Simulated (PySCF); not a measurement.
# Be2S: relaxation and vibrations of the triplet

Where does triplet Be2S go from a linear start, is the end point a minimum, and what are its modes, charges and moments?

Method: PBE0, basis S def2-TZVP, Be def2-TZVP, no relativity, density fitting; program: PySCF 2.14.0.

### 1 The system as given

3 atoms, charge 0, spin multiplicity 3.

Bond lengths: S1–Be2 2.050 Å, S1–Be3 2.050 Å. Angles: Be2–S1–Be3 180.0°.

Z-matrix (Å, degrees; charge 0 multiplicity 3):
```
S
Be 1 2.0500
Be 1 2.0500 2 180.00
```

### 2 The SCF at the typed geometry

The steps below are one call of a driver around PySCF. For each, scf.py gives the equivalent set-up of the SCF; relaxations use the driver's own optimiser. After this first run the driver tries any further starts and a stability analysis.

Input file scf.py:

```python
from pyscf import gto, scf, dft
mol = gto.M(atom='''
S      0.000000     0.000000     0.000000
Be     0.000000     0.000000     2.050000
Be     0.000000     0.000000    -2.050000''',
    basis={'S': 'def2-TZVP', 'Be': 'def2-TZVP'},
    charge=0, spin=2)
mf = dft.UKS(mol, xc='PBE0')
mf.grids.atom_grid = (50, 194)
aux = {'S': 'def2-universal-JKFIT', 'Be': 'def2-universal-JKFIT'}
mf = mf.density_fit(auxbasis=aux)
mf.conv_tol = 1e-08
mf.diis_space = 10
mf.max_cycle = 60
mf.init_guess = 'minao'
mf.verbose = 4
mf.kernel()
```

Started as:

```console
OMP_NUM_THREADS=2 python axn.py task.json out
```

The log of the run:

```text
init E= -427.573194507849
[... the frontier-level lines of each cycle are left out ...]
cycle= 1 E= -427.37579890459  delta_E= 0.197  |g|= 0.242  |ddm|= 1.13
cycle= 2 E= -427.322947569079  delta_E= 0.0529  |g|=  0.4  |ddm|= 0.72
cycle= 3 E= -427.435430471035  delta_E= -0.112  |g|= 0.0184  |ddm|= 0.362
cycle= 4 E= -427.435881993868  delta_E= -0.000452  |g|= 0.00535  |ddm|= 0.0408
cycle= 5 E= -427.435927502705  delta_E= -4.55e-05  |g|= 0.000517  |ddm|= 0.0175
cycle= 6 E= -427.435928003436  delta_E= -5.01e-07  |g|= 0.000148  |ddm|= 0.00172
cycle= 7 E= -427.435928059406  delta_E= -5.6e-08  |g|= 3.62e-05  |ddm|= 0.000471
cycle= 8 E= -427.435928063003  delta_E= -3.6e-09  |g|= 6.34e-06  |ddm|= 0.000122
Extra cycle  E= -427.435928063093  delta_E= -8.91e-11  |g|= 3.25e-06  |ddm|= 1.59e-05
converged SCF energy = -427.435928063093  <S^2> = 2.0054459  2S+1 = 3.0036284
```

This step, with its further starts and checks, took 4.4 s on 2 threads of Arm Neoverse V2, shared host.

The starts that the driver tried:

```csv
start,energy (Eh)
the minimal-basis guess,-427.435928
a thermally smeared density,-427.435928
a smeared PBE density,-427.435928
```

No lower solution of this spin turned up from the other starts or in the test of internal stability.

### 3 Linear start, triplet: relaxation

The program finds D∞h symmetry in the start, which this walk keeps. The walk stops when the largest gradient is under 0.0003 Eh/bohr and the energy has settled too.

Edit scf.py of step 2 so:

```diff
@@ -15 +14,0 @@
-mf.init_guess = 'minao'
```

The optimiser's trace:

```csv
step,energy (Eh),change (kJ/mol),largest symmetric gradient (Eh/bohr)
0,-427.435928,0.00,0.04042
1,-427.448611,-33.30,0.02000
2,-427.450940,-39.41,0.00965
3,-427.451421,-40.68,0.00139
4,-427.451432,-40.71,0.00009
5,-427.451432,-40.71,0.00001
```

The walk took 3.5 s.

Positions (Å) and forces (eV/Å) along the way:

```
step 0
S    0.000   0.000   0.000   0.000   0.000   0.000
Be   0.000   0.000   2.050   0.000   0.000  -2.079
Be   0.000   0.000  -2.050   0.000   0.000   2.079
step 1
S    0.000   0.000   0.000   0.000   0.000   0.000
Be   0.000   0.000   1.942   0.000   0.000  -1.028
Be   0.000   0.000  -1.942   0.000   0.000   1.028
step 3
S    0.000   0.000   0.000   0.000   0.000   0.000
Be   0.000   0.000   1.875   0.000   0.000  -0.071
Be   0.000   0.000  -1.875   0.000   0.000   0.071
step 5
S    0.000   0.000   0.000   0.000   0.000   0.000
Be   0.000   0.000   1.871   0.000   0.000   0.000
Be   0.000   0.000  -1.871   0.000   0.000   0.000
```

End point (D∞h, 5 steps, 40.7 kJ/mol gained): S–Be 1.871 Å (×2); Be–S–Be 180.0°.

### 4 Vibrations and properties at this point

The point is checked on the finer grid, and tightened if its gradient asks for it. The Hessian and the dipole derivatives come from central differences of analytic gradients, with steps of 0.02 bohr.

Edit scf.py of step 3 so:

```diff
@@ -4,2 +4,2 @@
-Be     0.000000     0.000000     2.050000
-Be     0.000000     0.000000    -2.050000''',
+Be    -0.000000     0.000000     1.871144
+Be     0.000000     0.000000    -1.871144''',
@@ -9 +9 @@
-mf.grids.atom_grid = (50, 194)
+mf.grids.atom_grid = (75, 302)
@@ -12 +12 @@
-mf.conv_tol = 1e-08
+mf.conv_tol = 1e-10
```

This SCF starts from the last density.

Log of the central SCF (cycles and frontier levels):

```text
init E= -427.451449262276
[... the frontier-level lines of each cycle are left out ...]
cycle= 1 E= -427.451449262276  delta_E= -4.55e-13  |g|= 6.63e-08  |ddm|= 1.27e-07
Extra cycle  E= -427.451449262276  delta_E=    0  |g|= 7.82e-08  |ddm|= 1.3e-07
converged SCF energy = -427.451449262276  <S^2> = 2.0040237  2S+1 = 3.0026812
```

The whole step took 7 s.

Geometry: D∞h; S–Be 1.871 Å (×2); Be–S–Be 180.0°.

Modes, for the most abundant isotopes:

| symmetry | ω (cm⁻¹) | IR (km/mol) | μ (u) |
| --- | --- | --- | --- |
| πu | 146i | 2.9 | 12.16 |
| σg+ | 715 | 0.0 | 9.01 |
| σu+ | 859 | 541 | 12.16 |

2 modes are imaginary, the largest at 146i cm⁻¹: a saddle point, not a minimum.

Constants and moments:

```
Dipole moment                                                   : 0.00 D
Highest occupied level                                          : -5.86 eV
Lowest empty level                                              : -2.37 eV
Rotational constants                                            : 0.2671 cm⁻¹
Zero-point energy (real modes)                                  : 9.4 kJ/mol
Principal polarisabilities                                      : 65.1, 65.1, 88.5 bohr³
Atomisation energy without zero-point energy                    : 543 kJ/mol
Principal traceless quadrupole moments about the centre of mass : -1.76, 0.88, 0.88 D Å
Spin squared ⟨S²⟩                                               : 2.004
```

Populations by atom (charges in e):

| atom | Mulliken | Löwdin | polar tensor | spin (Mulliken) | Mayer order to S1 |
| --- | --- | --- | --- | --- | --- |
| S1 | -0.04 | 0.44 | -0.93 | -0.01 | – |
| Be2,3 | 0.02 | -0.22 | 0.47 | 1.01 | 1.35 |

Outer orbital energies (eV). α occupied: -112.30, -112.30, -19.64, -11.72, -8.17, -8.17, -6.43, -5.86; empty: -1.88, -1.88, -0.12, -0.12. β occupied: -161.08, -161.08, -111.93, -111.93, -19.56, -11.44, -8.13, -8.13; empty: -2.37, -1.56, -0.87, -0.87.

Mulliken populations on S1: s 5.64, p 10.38, d 0.01, f 0.01.

### 5 Downhill along the imaginary mode

The atoms are moved a little along the softest imaginary mode and relaxed again.

The program finds C2v symmetry in the start, which this walk keeps.

Edit scf.py of step 4 so:

```diff
@@ -3,3 +3,3 @@
-S      0.000000     0.000000     0.000000
-Be    -0.000000     0.000000     1.871144
-Be     0.000000     0.000000    -1.871144''',
+S     -0.140934     0.001097    -0.000000
+Be     0.249992    -0.001946     1.871144
+Be     0.249992    -0.001946    -1.871144''',
@@ -9 +9 @@
-mf.grids.atom_grid = (75, 302)
+mf.grids.atom_grid = (50, 194)
@@ -12 +12 @@
-mf.conv_tol = 1e-10
+mf.conv_tol = 1e-08
```

Energy and gradient, step by step:

```csv
step,energy (Eh),change (kJ/mol),largest symmetric gradient (Eh/bohr)
0,-427.453138,0.00,0.01076
1,-427.454507,-3.60,0.00519
2,-427.458021,-12.82,0.01105
3,-427.462059,-23.42,0.00536
4,-427.463578,-27.41,0.00823
5,-427.464419,-29.62,0.01130
6,-427.465197,-31.66,0.00904
7,-427.466437,-34.92,0.00232
8,-427.466569,-35.26,0.00328
9,-427.466605,-35.36,0.00010
10,-427.466606,-35.36,0.00001
```

The walk took 8.3 s.

It settles in C2v symmetry, 35.4 kJ/mol below the start, after 10 steps: S–Be 1.906 Å (×2); Be–S–Be 92.1°.

### 6 Is it a minimum? Harmonic modes

The same treatment as at the point before.

Edit scf.py of step 5 so:

```diff
@@ -3,3 +3,3 @@
-S     -0.140934     0.001097    -0.000000
-Be     0.249992    -0.001946     1.871144
-Be     0.249992    -0.001946    -1.871144''',
+S     -0.476731     0.003712     0.000000
+Be     0.845783    -0.006585     1.371987
+Be     0.845783    -0.006585    -1.371987''',
@@ -9 +9 @@
-mf.grids.atom_grid = (50, 194)
+mf.grids.atom_grid = (75, 302)
@@ -12 +12 @@
-mf.conv_tol = 1e-08
+mf.conv_tol = 1e-10
```

SCF at the final geometry:

```text
init E= -427.46659513897
[... the frontier-level lines of each cycle are left out ...]
cycle= 1 E= -427.466595138968  delta_E= 1.36e-12  |g|= 1.52e-06  |ddm|= 2.51e-06
Extra cycle  E= -427.466595138967  delta_E= 1.71e-12  |g|= 1.99e-06  |ddm|= 3.1e-06
converged SCF energy = -427.466595138967  <S^2> = 2.002885  2S+1 = 3.0019227
```

The whole step took 10 s on 2 threads of Arm Neoverse V2, shared host.

Geometry: C2v; S–Be 1.906 Å (×2); Be–S–Be 92.1°.

Harmonic modes (main isotopes):

```json
{"symmetry": "a1", "ω (cm⁻¹)": "153", "IR (km/mol)": "2.7"}
{"symmetry": "b2", "ω (cm⁻¹)": "723", "IR (km/mol)": "107"}
{"symmetry": "a1", "ω (cm⁻¹)": "759", "IR (km/mol)": "54.6"}
```

All wavenumbers are real: a minimum.

Constants and moments:

```
Dipole moment                                                   : 0.25 D
Highest occupied level                                          : -5.70 eV
Lowest empty level                                              : -2.46 eV
Rotational constants                                            : 0.8361, 0.4969, 0.3117 cm⁻¹
Zero-point energy                                               : 9.8 kJ/mol
Principal polarisabilities                                      : 62.8, 64.0, 82.9 bohr³
Atomisation energy without zero-point energy                    : 582 kJ/mol
Principal traceless quadrupole moments about the centre of mass : -1.43, 0.44, 0.99 D Å
Entropy at 298.15 K and 1 bar (electronic part: spin only)      : 266.5 J/(mol K)
Heat capacity Cp at 298.15 K                                    : 47.5 J/(mol K)
Enthalpy at 298.15 K above 0 K                                  : 12.10 kJ/mol
Rotational symmetry number                                      : 2
Spin squared ⟨S²⟩                                               : 2.003
```

Charges (e) and bond orders:

```tsv
atom	Mulliken	Löwdin	polar tensor	spin (Mulliken)	Mayer order to S1
S1	-0.10	0.39	-0.48	0.06	–
Be2,3	0.05	-0.19	0.24	0.97	1.28
```

Outer orbital energies (eV). α occupied: -112.03, -112.02, -19.75, -10.37, -9.79, -8.20, -6.28, -5.70; empty: -2.20, -1.17, -0.86, 0.08. β occupied: -161.20, -161.20, -111.69, -111.69, -19.58, -10.12, -9.53, -8.15; empty: -2.46, -1.47, -1.28, -0.15.

Mulliken populations on S1: s 5.74, p 10.31, d 0.04, f 0.00.

### 7 All stationary points

| spin | group | bonds | imaginary modes (cm⁻¹) | ΔE (kJ/mol) | with zero-point energy |
| --- | --- | --- | --- | --- | --- |
| triplet | C2v | S–Be 1.906 Å (×2) | none | 0.0 | 0.0 |
| triplet | D∞h | S–Be 1.871 Å (×2) | 146i, 146i | 39.8 | – |

### 8 Real-space pictures of the lowest minimum

The plane holds S1 at (0.00, 0.00), Be2 at (1.91, 0.00), Be3 at (-0.07, 1.90) Å. Columns run from x = -1.95 to 4.35 Å, rows from y = 4.35 (top) to -1.95 Å, in steps of 0.3 Å.

Density (cut at 5 e/Å³):

Ten steps from '0' (0.000 e/Å³) to '9' (5.000 e/Å³), finer at the low end (step k begins (100^(k/10) - 1)/99 of the way up):
```
0000000000000000000000
0000000000000000000000
0000000000000000000000
0000111110000000000000
0001122221100000000000
0011233322100000000000
0012234332110000000000
0012247632110000000000
0012269942110000000000
0012259832211000000000
0012345543221111000000
0012455554322221110000
0123566665433222211000
0124578876544533221000
0124689986559974321000
0124689986559974321000
0124578876544533221000
0013456655432222211000
0012344443221111110000
0001122222111111000000
0000011110000000000000
0000000000000000000000
```

ELF (0 where the density is under 0.005 e/Å³):

Ten even steps from '0' (0.00) to '9' (1.00):
```
0000008800000000000000
0009999999000000000000
0099999999980000000000
0999999999997000000000
8999999999997000000000
9999999999996200000000
8999986799984100000000
6899505216752000000000
3454049902421012300000
1122009602321136888000
0124521156532369999900
0146888887653489999980
0257888777761169999990
1367840037840008999990
2478708807819946999998
2578808808819947999998
2578840048840009999990
2578888788861069999990
0367888877642489999990
0246777765322489999900
0023555432111379999000
0000222210000257800000
```

Lowest empty orbital at -2.46 eV (sign arbitrary; one member if degenerate):

Ten even steps from '0' (-0.42 Å^-3/2) to '9' (0.36 Å^-3/2):
```
5555555555555555555555
5555566666655555555555
5556666666666555555555
5566666666666655555555
5666677777666665555555
6667778877766666555555
6667788887776666655555
6667777788777666665555
6667760477777766666555
6666652466777776666655
6666554456667777666655
5665543344567777766665
5555542223466788776665
5565543212456788776665
5666656922343278876665
5666663633343278876665
5666676544455678776665
5566676655556777766655
5566666655566677666655
5556666665666666666555
5555566655666666665555
5555555555556666655555
```

Along S1–Be2 (1.906 Å) the density is least, 0.52 e/Å³, about 1.33 Å from S1; ELF there is 0.13.

Values on the line from S1 (at 0) through Be2 (at 1.906 Å):

```csv
distance (Å),density (e/Å³),ELF,electrostatic potential (V),spin density (e/Å³)
-0.67,1.13,0.553,36.5,0.0246
-0.48,2.05,0.0796,83.7,0.0161
-0.29,20.8,0.807,224,-0.00114
-0.10,203,0.238,1.42e+03,0.257
0.19,72.7,0.841,465,0.137
0.38,5.54,0.302,132,0.0193
0.57,1.53,0.213,55.3,0.0675
0.76,1.2,0.811,25.7,0.0537
0.95,0.878,0.894,15.2,0.029
1.14,0.637,0.817,15.5,0.0139
1.33,0.523,0.129,25.2,0.0116
1.52,1.35,0.231,51,0.047
1.72,14.9,0.999,150,0.294
2.00,57.6,1,410,0.347
2.19,4.13,0.949,80.7,0.0541
2.38,0.539,0.137,34.9,0.215
2.57,0.279,0.747,17.8,0.251
2.76,0.215,0.99,9.37,0.212
2.95,0.157,0.999,4.85,0.156
```

Making the fields took under 0.5 s.

### 9 What came out

```
                                          quantity                             value
                                           minimum                      triplet, C2v
                                          geometry  S–Be 1.906 Å (×2); Be–S–Be 92.1°
                                wavenumbers (cm⁻¹)      153 (a1), 723 (b2), 759 (a1)
                                     dipole moment                            0.25 D
highest occupied, lowest empty level (either spin)                   -5.70, -2.46 eV
                         polar-tensor charge of S1                           -0.48 e
                                 zero-point energy                        9.8 kJ/mol
                               entropy at 298.15 K                   266.5 J/(mol K)
         atomisation energy (no zero-point energy)                        582 kJ/mol
                                              ⟨S²⟩                             2.003
```

From D∞h at the start the molecule goes to a C2v minimum, after a first stop at a second-order saddle point 39.8 kJ/mol higher, from which it was pushed off along an imaginary mode. The strongest infrared band lies at 723 cm⁻¹ (b2, stretch). Only this shape and spin were tried, so other structures or states may lie lower.

The search up to here took 34 s.
